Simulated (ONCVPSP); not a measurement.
# Sr: variants of one ONCV potential, part 4 of 4

One potential is built and tested. Then one design choice at a time is changed, to learn what it costs or gains.

ONCVPSP 4.0.1; first potential PBEsol, fully relativistic. Step numbers count through all parts.

## (7) Changed: s: ncon 4 → 5, nbas 7 → 8

Contents of Sr.dat:

```
# ATOM AND REFERENCE CONFIGURATION
# atsym  z   nc   nv     iexc    psfile
  Sr 38.00    6    4  -116133      upf
#
#   n    l    f
    1    0    2.00
    2    0    2.00
    2    1    6.00
    3    0    2.00
    3    1    6.00
    3    2   10.00
    4    0    2.00
    4    1    6.00
    4    2    1.00
    5    0    1.00
#
# PSEUDOPOTENTIAL AND OPTIMIZATION
# lmax
    3
#
#   l,   rc,      ep,       ncon, nbas, qcut
    0    2.65    0.00    5    8    5.20
    1    2.10    0.00    5    9    6.00
    2    4.00    0.00    4    9    4.50
    3    3.50    0.28    4    9    2.90
#
# LOCAL POTENTIAL
# lloc, lpopt,  rc(5),   dvloc0
    4    5    1.50    3.00
#
# VANDERBILT-KLEINMAN-BYLANDER PROJECTORs
# l, nproj, debl
    0    2    3.20
    1    2    0.90
    2    2    1.60
    3    2    3.00
#
# MODEL CORE CHARGE
# icmod, fcfact, rcfact
    3    3.00    1.40
#
# LOG DERIVATIVE ANALYSIS
# epsh1, epsh2, depsh
   -3.00    5.00    0.02
#
# OUTPUT GRID
# rlmax, drl
    6.00    0.01
#
# TEST CONFIGURATIONS
# ncnf
    4
# nvcnf
#   n    l    f
    4
    4    0    2.00
    4    1    6.00
    4    2    0.00
    5    0    2.00
#
    4
    4    0    2.00
    4    1    6.00
    4    2    0.00
    5    0    1.00
#
    4
    4    0    2.00
    4    1    6.00
    4    2    0.00
    5    0    0.00
#
    4
    4    0    1.00
    4    1    6.00
    4    2    0.00
    5    0    2.00
#
```

Started as:

```sh
oncvpspr.x < Sr.dat > Sr.out
```

What the program wrote to Sr.out (without the consistency checks and plot data):

```text
ONCVPSP  (Optimized Norm-Conservinng Vanderbilt PSeudopotential)
relativistic version 4.0.1

[... all-electron levels as in step 2 ...]

Begin loop to  construct optimized pseudo wave functions
and semi-local pseudopoentials for all angular momenta

Calculating optimized projector #   1

 for l=   0

    Fraction of norm inside rc  0.984884
    Optimizing pswf for qcut=   5.20 a_B^-1,  ecut=  13.54 Ha
    Residual kinetic energy error=  1.71D-06 Ha

    Energy error per electron        Cutoff
         Ha          eV             Ha
         0.01000     0.27211        2.99
         0.00100     0.02721        8.23
         0.00010     0.00272       10.53
         0.00001     0.00027       12.21

Calculating optimized projector #   2

 for l=   0

    Fraction of norm inside rc  0.101624
    Optimizing pswf for qcut=   5.20 a_B^-1,  ecut=  13.54 Ha
    Residual kinetic energy error=  2.06D-06 Ha

    Energy error per electron        Cutoff
         Ha          eV             Ha
         0.01000     0.27211        2.18
         0.00100     0.02721        6.85
         0.00010     0.00272       10.08
         0.00001     0.00027       12.14

   Wellstate for l =  1  n =  5 kap= -2
     eigenvalue =   0.1088
     asymptotic potential =   0.6088
     half-point radius =  5.8752

Calculating optimized projector #   1

 for l=   1

    Fraction of norm inside rc  0.822256
    Optimizing pswf for qcut=   5.99 a_B^-1,  ecut=  17.96 Ha
    Residual kinetic energy error=  1.65D-05 Ha

    Energy error per electron        Cutoff
         Ha          eV             Ha
         0.01000     0.27211        5.39
         0.00100     0.02721        7.94
         0.00010     0.00272       15.07
         0.00001     0.00027       24.24

Calculating optimized projector #   2

 for l=   1

    Fraction of norm inside rc  0.075582
    Optimizing pswf for qcut=   5.99 a_B^-1,  ecut=  17.96 Ha
    Residual kinetic energy error=  7.76D-06 Ha

    Energy error per electron        Cutoff
         Ha          eV             Ha
         0.01000     0.27211        4.56
         0.00100     0.02721        6.64
         0.00010     0.00272       13.67
         0.00001     0.00027       17.56

   Wellstate for l =  1  n =  5 kap=  1
     eigenvalue =   0.0664

Calculating optimized projector #   1

 for l=   1

    Fraction of norm inside rc  0.838228
    Optimizing pswf for qcut=   5.99 a_B^-1,  ecut=  17.96 Ha
    Residual kinetic energy error=  1.48D-05 Ha

    Energy error per electron        Cutoff
         Ha          eV             Ha
         0.01000     0.27211        5.68
         0.00100     0.02721        7.69
         0.00010     0.00272       14.65
         0.00001     0.00027       22.86

Calculating optimized projector #   2

 for l=   1

    Fraction of norm inside rc  0.073341
    Optimizing pswf for qcut=   5.99 a_B^-1,  ecut=  17.96 Ha
    Residual kinetic energy error=  7.29D-06 Ha

    Energy error per electron        Cutoff
         Ha          eV             Ha
         0.01000     0.27211        4.74
         0.00100     0.02721        6.78
         0.00010     0.00272       13.19
         0.00001     0.00027       17.44

   Wellstate for l =  2  n =  7 kap= -3
     eigenvalue =   1.5673
     asymptotic potential =   2.0673
     half-point radius =  6.4915

Calculating optimized projector #   1

 for l=   2

    Fraction of norm inside rc  0.584683
    Optimizing pswf for qcut=   4.50 a_B^-1,  ecut=  10.12 Ha
    Residual kinetic energy error=  2.96D-09 Ha

    Energy error per electron        Cutoff
         Ha          eV             Ha
         0.01000     0.27211        3.89
         0.00100     0.02721        5.40
         0.00010     0.00272        6.62
         0.00001     0.00027        7.66

Calculating optimized projector #   2

 for l=   2

    Fraction of norm inside rc  0.279411
    Optimizing pswf for qcut=   4.50 a_B^-1,  ecut=  10.12 Ha
    Residual kinetic energy error=  4.09D-07 Ha

    Energy error per electron        Cutoff
         Ha          eV             Ha
         0.01000     0.27211        6.21
         0.00100     0.02721        7.34
         0.00010     0.00272        8.32
         0.00001     0.00027        9.05

   Wellstate for l =  2  n =  7 kap=  2
     eigenvalue =   1.5659

Calculating optimized projector #   1

 for l=   2

    Fraction of norm inside rc  0.596941
    Optimizing pswf for qcut=   4.50 a_B^-1,  ecut=  10.12 Ha
    Residual kinetic energy error=  2.86D-09 Ha

    Energy error per electron        Cutoff
         Ha          eV             Ha
         0.01000     0.27211        3.94
         0.00100     0.02721        5.44
         0.00010     0.00272        6.65
         0.00001     0.00027        7.69

Calculating optimized projector #   2

 for l=   2

    Fraction of norm inside rc  0.279836
    Optimizing pswf for qcut=   4.50 a_B^-1,  ecut=  10.12 Ha
    Residual kinetic energy error=  4.34D-07 Ha

    Energy error per electron        Cutoff
         Ha          eV             Ha
         0.01000     0.27211        6.23
         0.00100     0.02721        7.36
         0.00010     0.00272        8.34
         0.00001     0.00027        9.07

   Wellstate for l =  3  n =  4 kap= -4
     eigenvalue =   0.2800
     asymptotic potential =   0.7800
     half-point radius =  7.2602

   Wellstate for l =  3  n =  8 kap= -4
     eigenvalue =   3.2800
     asymptotic potential =   3.7800
     half-point radius =  5.9876

Calculating optimized projector #   1

 for l=   3

    Fraction of norm inside rc  0.151368
    Optimizing pswf for qcut=   2.90 a_B^-1,  ecut=   4.22 Ha
    Residual kinetic energy error=  1.68D-04 Ha

    Energy error per electron        Cutoff
         Ha          eV             Ha
         0.01000     0.27211        1.53
         0.00100     0.02721        3.21
         0.00010     0.00272        5.04
         0.00001     0.00027       24.56

Calculating optimized projector #   2

 for l=   3

    Fraction of norm inside rc  0.226891
    Optimizing pswf for qcut=   2.90 a_B^-1,  ecut=   4.22 Ha
    Residual kinetic energy error=  2.81D-01 Ha

    Energy error per electron        Cutoff
         Ha          eV             Ha
         0.01000     0.27211       33.23
         0.00100     0.02721       40.08
         0.00010     0.00272       54.69
         0.00001     0.00027       90.79

   Wellstate for l =  3  n =  4 kap=  3
     eigenvalue =   0.2800

   Wellstate for l =  3  n =  8 kap=  3
     eigenvalue =   3.2800

Calculating optimized projector #   1

 for l=   3

    Fraction of norm inside rc  0.151385
    Optimizing pswf for qcut=   2.90 a_B^-1,  ecut=   4.22 Ha
    Residual kinetic energy error=  1.69D-04 Ha

    Energy error per electron        Cutoff
         Ha          eV             Ha
         0.01000     0.27211        1.53
         0.00100     0.02721        3.21
         0.00010     0.00272        5.04
         0.00001     0.00027       24.56

Calculating optimized projector #   2

 for l=   3

    Fraction of norm inside rc  0.226992
    Optimizing pswf for qcut=   2.90 a_B^-1,  ecut=   4.22 Ha
    Residual kinetic energy error=  2.80D-01 Ha

    Energy error per electron        Cutoff
         Ha          eV             Ha
         0.01000     0.27211       33.23
         0.00100     0.02721       40.07
         0.00010     0.00272       54.68
         0.00001     0.00027       90.76

Construct Vanderbilt / Kleinmman-Bylander projectors

B matrix Hermiticity error, ll=  0  kap= -1
   1   2    6.9653D-05

  Orthonormal projector coefficients  3.2012E+00  5.2668E-01

B matrix Hermiticity error, ll=  1  kap= -2
   1   2    5.4471D-05

  Orthonormal projector coefficients  3.3777E+00  9.9866E-01

B matrix Hermiticity error, ll=  1  kap=  1
   1   2    5.7355D-05

  Orthonormal projector coefficients  1.4869E+00 -7.5003E-01

B matrix Hermiticity error, ll=  2  kap= -3
   1   2    2.8791D-05

  Orthonormal projector coefficients  8.8092E+01 -3.0372E-01

B matrix Hermiticity error, ll=  2  kap=  2
   1   2    2.9563D-05

  Orthonormal projector coefficients -1.9949E+01 -3.0805E-01

B matrix Hermiticity error, ll=  3  kap= -4
   1   2    1.1371D-05

  Orthonormal projector coefficients  8.0890E+00 -1.8457E+00

B matrix Hermiticity error, ll=  3  kap=  3
   1   2    1.1365D-05

  Orthonormal projector coefficients  8.0795E+00 -1.8419E+00

 Orthonormal scalar projector coefficients, l =  1
  2.4396E+00  7.4583E-01 -2.2279E-02  6.5681E-05

 Orthonormal spin-orbit projector coefficients, l =  1
  2.3156E+00  1.0908E-01  7.3697E-03 -5.7211E-03

 Orthonormal scalar projector coefficients, l =  2
  4.4883E+01 -3.0779E-01 -5.0676E-03 -1.1086E-06

 Orthonormal spin-orbit projector coefficients, l =  2
  4.3211E+01  5.1288E-03  1.8303E-03 -8.5037E-05

 Orthonormal scalar projector coefficients, l =  3
  8.0849E+00 -1.8441E+00 -4.7305E-08  3.2803E-08

 Orthonormal spin-orbit projector coefficients, l =  3
  2.8417E-03 -1.2094E-03 -3.8522E-05  1.9416E-05

Model core correction analysis
  based on d2Exc/dn_idn_j

d2excae - all-electron derivatives

   -2.501787D-02   -2.144590D-02   -4.963655D-03   -1.456285D-03
   -2.144606D-02   -2.028488D-02   -6.699441D-03   -2.338034D-03
   -4.963660D-03   -6.699354D-03   -1.500191D-02   -1.783678D-02
   -1.456105D-03   -2.337495D-03   -1.782812D-02   -2.599218D-02

d2excps - pseudofunction derivatives with no core correction

   -4.117609D-02   -3.089567D-02   -5.774017D-03   -2.569589D-03
   -3.089634D-02   -2.923154D-02   -8.756322D-03   -3.135909D-03
   -5.773865D-03   -8.756103D-03   -1.933434D-02   -2.157246D-02
   -2.569645D-03   -3.134739D-03   -2.155695D-02   -3.102732D-02

rms 2nd derivative error    6.150430E-03

rmatch, rhocmatch    0.9324    5.0787

Teter function model core charge with specified parameters

d2excps - pseudofunction derivatives with core correction

   -3.061565D-02   -2.614100D-02   -5.557620D-03   -1.821463D-03
   -2.614089D-02   -2.652628D-02   -8.646853D-03   -2.816281D-03
   -5.557419D-03   -8.646648D-03   -1.934640D-02   -2.155498D-02
   -1.820918D-03   -2.815074D-03   -2.153947D-02   -3.097362D-02

rms 2nd derivative error    3.488167E-03

Pseudoatom total energy  -31.013778

Diagnostic tests using Vanderbilt-Kleinman-Bylander pseudopotentials
  relativistic with J = L +/- 1/2 projectors

   l  kap   rcore       rmatch      e in        delta e    norm test   slope test

   0  -1   2.6562139   2.7368623  -1.4652513   0.0000006   1.0000922   1.0000816
   0  -1   2.6562139   2.7368623  -0.1210246   0.0000003   1.0000114   1.0000087

   1  -2   2.1034965   2.1673632  -0.7912147  -0.0000004   1.0000512   1.0000634
   1   1   2.1034965   2.1673632  -0.8335843  -0.0000013   1.0000839   1.0000845
   1  -2   2.1034965   2.1673632   0.1087853   0.0000100   1.0002036   1.0002036
   1   1   2.1034965   2.1673632   0.1015664  -0.0000008   1.0001360   1.0001360

   2  -3   4.0135041   4.1353627  -0.0327305  -0.0000000   0.9999844   0.9999882
   2   2   4.0135041   4.1353627  -0.0341004   0.0000002   0.9999742   0.9999673
   2  -3   4.0135041   4.1353627   1.5672695   0.0000042   0.9999400   0.9999400
   2   2   4.0135041   4.1353627   1.5650085   0.0000044   0.9999176   0.9999176

   3  -4   3.5185857   3.6254176   0.2800000   0.0000017   1.0000062   1.0000062
   3   3   3.5185857   3.6254176   0.2799937   0.0000021   1.0000066   1.0000066
run_diag_r: lschvkbbe ERROR   2   3  -4  60  3.28000000E+00  3.56497422E+00
   3  -4   3.5185857   3.6254176   3.2800000   0.2849742   0.7846358   6.2522452
run_diag_r: lschvkbbe ERROR   2   3   3  60  3.27977084E+00  3.56379601E+00
   3   3   3.5185857   3.6254176   3.2797708   0.2840252   0.7839377   6.1843990

Diagnostic tests using Vanderbilt-Kleinman-Bylander pseudopotentials
  relativistic with scalar and spin-orbit non-local projectors

   l  kap   rcore       rmatch      e in        delta e    norm test   slope test

   0  -1   2.6562139   2.7368623  -1.4652513   0.0000006   1.0000922   1.0000816
   0  -1   2.6562139   2.7368623  -0.1210246   0.0000003   1.0000114   1.0000087

   1  -2   2.1034965   2.1673632  -0.7912147  -0.0000035   1.0000508   1.0000594
   1   1   2.1034965   2.1673632  -0.8335843  -0.0000043   1.0000834   1.0000808
   1  -2   2.1034965   2.1673632   0.1087853   0.0000093   1.0002022   1.0002022
   1   1   2.1034965   2.1673632   0.1015664  -0.0000012   1.0001349   1.0001349

   2  -3   4.0135041   4.1353627  -0.0327305   0.0004212   0.9992678   1.0148423
   2   2   4.0135041   4.1353627  -0.0341004   0.0017949   0.9969362   1.0622592
   2  -3   4.0135041   4.1353627   1.5672695  -0.0017930   1.0010903   1.0010903
   2   2   4.0135041   4.1353627   1.5650085   0.0061116   1.0009942   1.0009942

   3  -4   3.5185857   3.6254176   0.2800000   0.0000017   1.0000062   1.0000062
   3   3   3.5185857   3.6254176   0.2799937   0.0000021   1.0000066   1.0000066
run_diag_r: lschvkbbe ERROR   2   3  -4  60  3.28000000E+00  3.56497424E+00
   3  -4   3.5185857   3.6254176   3.2800000   0.2849742   0.7846358   6.2522452
run_diag_r: lschvkbbe ERROR   2   3   3  60  3.27977084E+00  3.56379603E+00
   3   3   3.5185857   3.6254176   3.2797708   0.2840252   0.7839377   6.1843990

Ghost test for J = L + 1/2

 Testing for bound ghosts
   n   l    E NL Schr. Eq   E Basis Diag.   E Cutoff

   1   0       -1.465251       -1.465240     37.61
   2   0       -0.121024       -0.107699     37.61

   2   1       -0.791215       -0.791179     89.47

   3   2       -0.032731       -0.031510     27.48

 Testing for highly-localized positive-energy ghosts
       l    <radius>/rc     E Basis Diag.   E Cutoff

       2        0.368058       91.598644     27.48  WARNING - GHOST(+)

       3        0.818583        2.867343     39.60  WARNING - GHOST(+)

Ghost test for J = L - 1/2

 Testing for bound ghosts
   n   l    E NL Schr. Eq   E Basis Diag.   E Cutoff

   1   0       -1.465251       -1.465240     37.61
   2   0       -0.121024       -0.107699     37.61

   2   1       -0.833586       -0.833560     89.47

       2                      -13.982938     27.48  WARNING - GHOST(-)
   3   2       -0.034100       -0.032970     27.48

 Testing for highly-localized positive-energy ghosts
       l    <radius>/rc     E Basis Diag.   E Cutoff

       3        0.816551        2.868818     39.60  WARNING - GHOST(+)

Test configuration 0

   n   l kap    f        eae           eps        diff
   1   0  -1  2.0000 -585.01306426
   2   0  -1  2.0000  -79.17310058
   2   1  -2  4.0000  -69.55253594
   2   1   1  2.0000  -72.06384574
   3   0  -1  2.0000  -12.20552613
   3   1  -2  4.0000   -9.23927085
   3   1   1  2.0000   -9.62456547
   3   2  -3  6.0000   -4.63777539
   3   2   2  4.0000   -4.70503760
   4   0  -1  2.0000   -1.46525132   -1.46525073    5.85E-07
   4   1  -2  4.0000   -0.79121473   -0.79121514   -4.02E-07
   4   1   1  2.0000   -0.83358428   -0.83358554   -1.26E-06
   4   2  -3  0.6000   -0.03273049   -0.03273054   -4.42E-08
   4   2   2  0.4000   -0.03410035   -0.03410016    1.93E-07
   5   0  -1  1.0000   -0.12102465   -0.12102433    3.17E-07

    Total energies and differences
      AE_ref= -3.17779349E+03  AE_tst= -3.17779349E+03  dif=  0.00E+00
      PS_ref= -3.10137783E+01  PS_tst= -3.10137783E+01  dif= -9.24E-14
      PSP excitation error=  9.24E-14

Test configuration 1

   n   l kap    f        eae           eps        diff
   1   0  -1  2.0000 -585.04539733
   2   0  -1  2.0000  -79.21005794
   2   1  -2  4.0000  -69.58914049
   2   1   1  2.0000  -72.10036755
   3   0  -1  2.0000  -12.24208047
   3   1  -2  4.0000   -9.27587549
   3   1   1  2.0000   -9.66116026
   3   2  -3  6.0000   -4.67475439
   3   2   2  4.0000   -4.74201381
   4   0  -1  2.0000   -1.50150082   -1.49587795    5.62E-03
   4   1  -2  4.0000   -0.82413338   -0.82065703    3.48E-03
   4   1   1  2.0000   -0.86700985   -0.86334828    3.66E-03
   4   2  -3  0.0000   -0.04666384   -0.04666384    0.00E+00
   4   2   2  0.0000   -0.04837779   -0.04837779    0.00E+00
   5   0  -1  2.0000   -0.12994070   -0.12979226    1.48E-04

    Total energies and differences
      AE_ref= -3.17779349E+03  AE_tst= -3.17787921E+03  dif= -8.57E-02
      PS_ref= -3.10137783E+01  PS_tst= -3.10999133E+01  dif= -8.61E-02
      PSP excitation error=  4.13E-04

Test configuration 2

   n   l kap    f        eae           eps        diff
   1   0  -1  2.0000 -585.28233893
   2   0  -1  2.0000  -79.44653061
   2   1  -2  4.0000  -69.82563329
   2   1   1  2.0000  -72.33686842
   3   0  -1  2.0000  -12.47811220
   3   1  -2  4.0000   -9.51187136
   3   1   1  2.0000   -9.89717777
   3   2  -3  6.0000   -4.91070907
   3   2   2  4.0000   -4.97797632
   4   0  -1  2.0000   -1.73484128   -1.72932337    5.52E-03
   4   1  -2  4.0000   -1.05584785   -1.05205653    3.79E-03
   4   1   1  2.0000   -1.09900106   -1.09504606    3.96E-03
   4   2  -3  0.0000   -0.24861348   -0.24861348    0.00E+00
   4   2   2  0.0000   -0.25105451   -0.25105451    0.00E+00
   5   0  -1  1.0000   -0.30650889   -0.30612744    3.81E-04

    Total energies and differences
      AE_ref= -3.17779349E+03  AE_tst= -3.17766254E+03  dif=  1.31E-01
      PS_ref= -3.10137783E+01  PS_tst= -3.08835095E+01  dif=  1.30E-01
      PSP excitation error=  6.76E-04

Test configuration 3

psatom_r: WARNING lschvkbb convergence error n,l,kap,iter=   3   2  -3

ea(ii),et,emin,emax -3.273054E-02 -3.600359E-02 -3.600359E-02 -3.600359E-02

psatom_r: WARNING lschvkbb convergence error n,l,kap,iter=   1   0  -1

ea(ii),et,emin,emax -1.471016E+00 -1.323914E+00 -1.323914E+00 -1.323914E+00

psatom_r: WARNING lschvkbb convergence error n,l,kap,iter=   2   1  -2

ea(ii),et,emin,emax -7.968335E-01 -7.171501E-01 -7.171501E-01 -7.171501E-01

psatom_r: WARNING lschvkbb convergence error n,l,kap,iter=   3   2  -3

ea(ii),et,emin,emax -3.273054E-02 -2.945748E-02 -2.945748E-02 -2.945748E-02

psatom_r: WARNING lschvkbb convergence error n,l,kap,iter=   2   0  -1

ea(ii),et,emin,emax -1.247674E-01 -1.122907E-01 -1.122907E-01 -1.122907E-01
run_config_r: WARNING for fully non-local PS atom,
 WARNING no output for configuration 4

Test configuration 4

psatom_r: WARNING lschvkbb convergence error n,l,kap,iter=   3   2  -3

ea(ii),et,emin,emax -3.273054E-02 -3.600359E-02 -3.600359E-02 -3.600359E-02

psatom_r: WARNING lschvkbb convergence error n,l,kap,iter=   1   0  -1

ea(ii),et,emin,emax -1.472473E+00 -1.325225E+00 -1.325225E+00 -1.325225E+00

psatom_r: WARNING lschvkbb convergence error n,l,kap,iter=   2   1  -2

ea(ii),et,emin,emax -7.976970E-01 -7.179273E-01 -7.179273E-01 -7.179273E-01

psatom_r: WARNING lschvkbb convergence error n,l,kap,iter=   3   2  -3

ea(ii),et,emin,emax -3.273054E-02 -2.945748E-02 -2.945748E-02 -2.945748E-02

psatom_r: WARNING lschvkbb convergence error n,l,kap,iter=   2   0  -1

ea(ii),et,emin,emax -1.238000E-01 -1.114200E-01 -1.114200E-01 -1.114200E-01
run_config_r: WARNING for fully non-local PS atom,
 WARNING no output for configuration 5
```

Run time: 6.8 s. Hardware: 1 thread, shared host.

2 tests gave no usable energy difference (4s2 4p6 4d0 5s0; 4s1 4p6 4d0 5s2).

Energies count from the reference configuration 4s2 4p6 4d1 5s1; the error is all-electron less pseudo.

```tsv
valence configuration	charge	ΔE all-electron (eV)	error AE − PS (meV)
4s2 4p6 4d0 5s2	0	-2.333	+11
4s2 4p6 4d0 5s1	+1	3.563	+18
```

With this change the loose cutoff goes from 7.9 Ha to 8.2 Ha, the largest error in the tests that it solved is +18 meV (4s2 4p6 4d0 5s1) and a bound ghost remains (d3/2).

## (8) Comparison

What follows sums up all 4 parts.

Cutoffs, loose and tight: the cutoffs (Ha) at which the residual kinetic energy of the hardest occupied pseudo-wave falls to 1 and 0.1 mHa per electron; empty and scattering waves don't count. The number of plane waves in a given cell goes as the cutoff to the power 3/2; it is given for the loose cutoff, relative to the first potential. Test errors are all-electron less pseudo. The table holds 2 more runs of the series, not printed above.

```csv
change,outcome,"cutoff, loose","cutoff, tight","plane waves, relative",bound ghosts,largest test error (meV),phase difference near zero (rad)
first potential,generated,7.9 Ha,15 Ha,1.00,d3/2,+18 (2 tests unsolved),0.098
s: rc 2.65 → 3.26 bohr,generated,7.9 Ha,15 Ha,1.00,d3/2,+18 (2 tests unsolved),0.098
"s: ncon 4 → 5, nbas 7 → 8",generated,8.2 Ha,15 Ha,1.06,d3/2,+18 (2 tests unsolved),0.098
"core correction Teter function, fcfact 3, rcfact 2.06 (was Teter function, fcfact 3, rcfact 1.4)",generated,7.9 Ha,15 Ha,1.00,d3/2,+11 (2 tests unsolved),0.098
s: qcut 5.2 → 5.8 1/bohr; p: qcut 6 → 6.7 1/bohr; d: qcut 4.5 → 5 1/bohr; f: qcut 2.9 → 3.2 1/bohr,generated,13 Ha,18 Ha,2.15,d5/2,+13 (2 tests unsolved),0.260
```

What this shows: 3 of the potentials share the lowest cutoff, 7.9 Ha; the highest cutoff read, 13 Ha, costs 2.2 times the plane waves. 5 of the 5 potentials written have a bound ghost.

The first potential by itself. It has a bound ghost (d3/2), a state that the atom doesn't have, and that rules the file out. By total energies transferability is good where solved: the largest error is 18 meV on 3.6 eV, for 4s2 4p6 4d0 5s1. Atomic tests can pass in spite of a ghost, since they solve only for the levels asked. Of the tests 2 gave no usable energy difference, which is a warning in itself.
